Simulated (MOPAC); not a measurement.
# GeNH3Cl (SMILES [NH][GeH2][Cl]): PM6

What is the vertical ionisation energy of GeNH3Cl at PM6? 

Program for the calculation: MOPAC 23.2.5.

11 further runs of the same task are left out: 1 that didn't finish, 10 set aside as unsound or not needed.

### 1 The molecule

GeNH3Cl has 6 atoms, charge 0, and is taken as a doublet. As SMILES, `[NH][GeH2][Cl]`. Geometry: optimised at PM6. This is one conformer, not always the lowest.

Bond lengths: N1–Ge2 1.772 Å, Ge2–Cl3 2.206 Å, N1–H4 1.007 Å, Ge2–H5 1.509 Å, Ge2–H6 1.509 Å. Angles: N1–Ge2–Cl3 108.0°, N1–Ge2–H5 109.0°, N1–Ge2–H6 109.0°, Cl3–Ge2–H5 105.2°, Cl3–Ge2–H6 105.2°, Ge2–N1–H4 124.5°, H5–Ge2–H6 119.7°.

### 2 The harmonic vibrations at PM6

The input, calc.mop:

```
PM6 FORCE THERMO(298,398,100) AUX(PRECISION=6) T=10M THREADS=1
PM6 frequencies

N     -0.547064 1    -1.276490 1    -0.260765 1
Ge     0.448651 1     0.137790 1     0.123130 1
Cl    -0.802644 1     1.938354 1    -0.115891 1
H     -1.514682 1    -1.235732 1    -0.537389 1
H      1.535322 1     0.270680 1    -0.914952 1
H      0.812719 1     0.100196 1     1.586746 1
```

Launch:

```sh
$ mopac calc.mop
```

calc.out:

```text
MOPAC v23.2.5
PM6 CALCULATION RESULTS
[...]
           Empirical Formula: H3 N Ge Cl  =     6 atoms
      MOLECULAR POINT GROUP   :   Cs
[...]
 DIPOLE           X         Y         Z       TOTAL
 POINT-CHG.     0.392    -3.405     0.000     3.427
 HYBRID        -0.183     1.363     0.000     1.375
 SUM            0.209    -2.042     0.000     2.053
          GRADIENT NORM =   0.01206
[...]
          ZERO POINT ENERGY      17.679 KCAL/MOL
[...]
 FREQUENCY           150.40         N 1 -- Ge2         +78.1% (299.1%)      2.9%
[...]
 FREQUENCY           360.13         Ge2 -- Cl3         +67.3% (101.2%)    100.0%
[...]
 FREQUENCY           923.34         N 1 -- H 4         +84.2% ( 89.3%)      9.2%
[...]
 FREQUENCY          2288.17         Ge2 -- H 5         +50.0% ( 71.9%)     99.7%
[...]
 FREQUENCY          2354.92         Ge2 -- H 5         +50.0% ( 69.4%)     99.7%
[...]
 FREQUENCY          2783.09         N 1 -- H 4         +99.5% (100.0%)     99.8%
[...]
   TEMP. (K)   PARTITION FUNCTION   H.O.F.    ENTHALPY  HEAT CAPACITY ENTROPY
                                   KCAL/MOL   CAL/MOLE    CAL/K/MOL  CAL/K/MOL
 298.00  VIB.     0.3759D+01                  1345.0550    10.3799     7.1451
         ROT.     0.7754D+05                   888.2803     2.9808    25.3539
         INT.     0.2915D+06                  2233.3353    13.3607    32.4990
         TRA.     0.1352D+28                  1480.4672     4.9680    40.3827
         TOT.                       16.348    3713.8025    18.3287    72.8817
 298.00  VIB.     0.3759D+01                  1345.0550    10.3799     7.1451
         ROT.     0.7754D+05                   888.2803     2.9808    25.3539
[...]
           FORCE CONSTANT IN CARTESIAN COORDINATES (Millidynes/A)
    ATOM   CHEMICAL       X               Y               Z
   NUMBER   SYMBOL  FORCE CONSTANT  FORCE CONSTANT  FORCE CONSTANT
      1       N        4.299567        3.355365        0.397658
      2      Ge        3.880295        2.754082        4.557674
      3      Cl        0.284810        1.900647        0.120577
      4       H        1.883253        2.854271        0.093473
      5       H        0.557393        0.656555        2.408313
      6       H        0.557443        0.656568        2.408252
[...]
 * JOB ENDED NORMALLY *
[...]
```

Wall time 0.22 s (1 thread of AMD EPYC 7B13 (Zen 3), shared host).

### 3 The singlet cation: a single-point energy at PM6

The input, input.mop:

```
DISP CHARGE=1 1SCF PM6 AUX(PRECISION=6) THREADS=1
ClGeH3N charge 1

N     -0.547064 1    -1.276490 1    -0.260765 1
Ge     0.448651 1     0.137790 1     0.123130 1
Cl    -0.802644 1     1.938354 1    -0.115891 1
H     -1.514682 1    -1.235732 1    -0.537389 1
H      1.535322 1     0.270680 1    -0.914952 1
H      0.812719 1     0.100196 1     1.586746 1
```

Launch:

```sh
$ mopac input.mop
```

input.out (excerpt; [...] marks lines left out):

```text
MOPAC v23.2.5
PM6 CALCULATION RESULTS
[...]
           Empirical Formula: H3 N Ge Cl  =     6 atoms
      MOLECULAR POINT GROUP   :   Cs
[...]
     SCF FIELD WAS ACHIEVED
[...]
                              SUM =        274.61144 KCAL/MOL = FINAL HEAT OF FORMATION
          TOTAL ENERGY            =       -543.18244 EV
          ELECTRONIC ENERGY       =      -1259.64414 EV
          CORE-CORE REPULSION     =        716.46170 EV
          COSMO AREA              =        108.89 SQUARE ANGSTROMS
          COSMO VOLUME            =         96.74 CUBIC ANGSTROMS
          IONIZATION POTENTIAL    =         15.836602 EV
          HOMO LUMO ENERGIES (EV) =        -15.837-10.160
          NO. OF FILLED LEVELS    =          9
          MOLECULAR WEIGHT        =        125.0734         POINT GROUP:  Cs
[...]
                             CARTESIAN COORDINATES
   1    N       -0.547064000    -1.276490000    -0.260765000
   2   Ge        0.448651000     0.137790000     0.123130000
   3   Cl       -0.802644000     1.938354000    -0.115891000
   4    H       -1.514682000    -1.235732000    -0.537389000
   5    H        1.535322000     0.270680000    -0.914952000
   6    H        0.812719000     0.100196000     1.586746000
           Empirical Formula: H3 N Ge Cl  =     6 atoms
      MOLECULAR POINT GROUP   :   Cs
[...]
              NET ATOMIC CHARGES AND DIPOLE CONTRIBUTIONS
  ATOM NO.   TYPE          CHARGE      No. of ELECS.   s-Pop       p-Pop       d-Pop
    1          N          -0.067851        5.0679     1.71867     3.34918
    2         Ge           0.606015        3.3940     1.18031     2.21368
    3         Cl          -0.215843        7.2158     1.99849     5.21385     0.00350
    4          H           0.275951        0.7240     0.72405
    5          H           0.200861        0.7991     0.79914
    6          H           0.200867        0.7991     0.79913
 DIPOLE           X         Y         Z       TOTAL
 POINT-CHG.     2.678    -4.776     0.449     5.494
 HYBRID        -1.347     0.507    -0.355     1.482
 SUM            1.331    -4.269     0.094     4.473
[...]
 * JOB ENDED NORMALLY *
[...]
```

It took 0.04 s on 1 thread of AMD EPYC 7B13 (Zen 3), shared host.

### 4 Results

At PM6:

```
                                          quantity           value
                     run 2, PM6: heat of formation   16.3 kcal/mol
            run 2, PM6: lowest harmonic wavenumber        150 cm⁻¹
           run 2, PM6: highest harmonic wavenumber       2783 cm⁻¹
                     run 2, PM6: zero-point energy     74.0 kJ/mol
                      singlet cation: total energy    -19.96159 Eh
                       singlet cation: HOMO energy       -15.84 eV
                       singlet cation: LUMO energy       -10.16 eV
                     singlet cation: HOMO–LUMO gap         5.68 eV
                 singlet cation: heat of formation  274.6 kcal/mol
vertical ionisation energy (to the singlet cation)       11.199 eV
```

In words: The vertical ionisation energy comes to 11.20 eV (258 kcal/mol). Only the singlet of the ionised species was computed; a triplet could lie lower. All 12 modes (run 2, PM6) are real, so the shape is a minimum at this level.
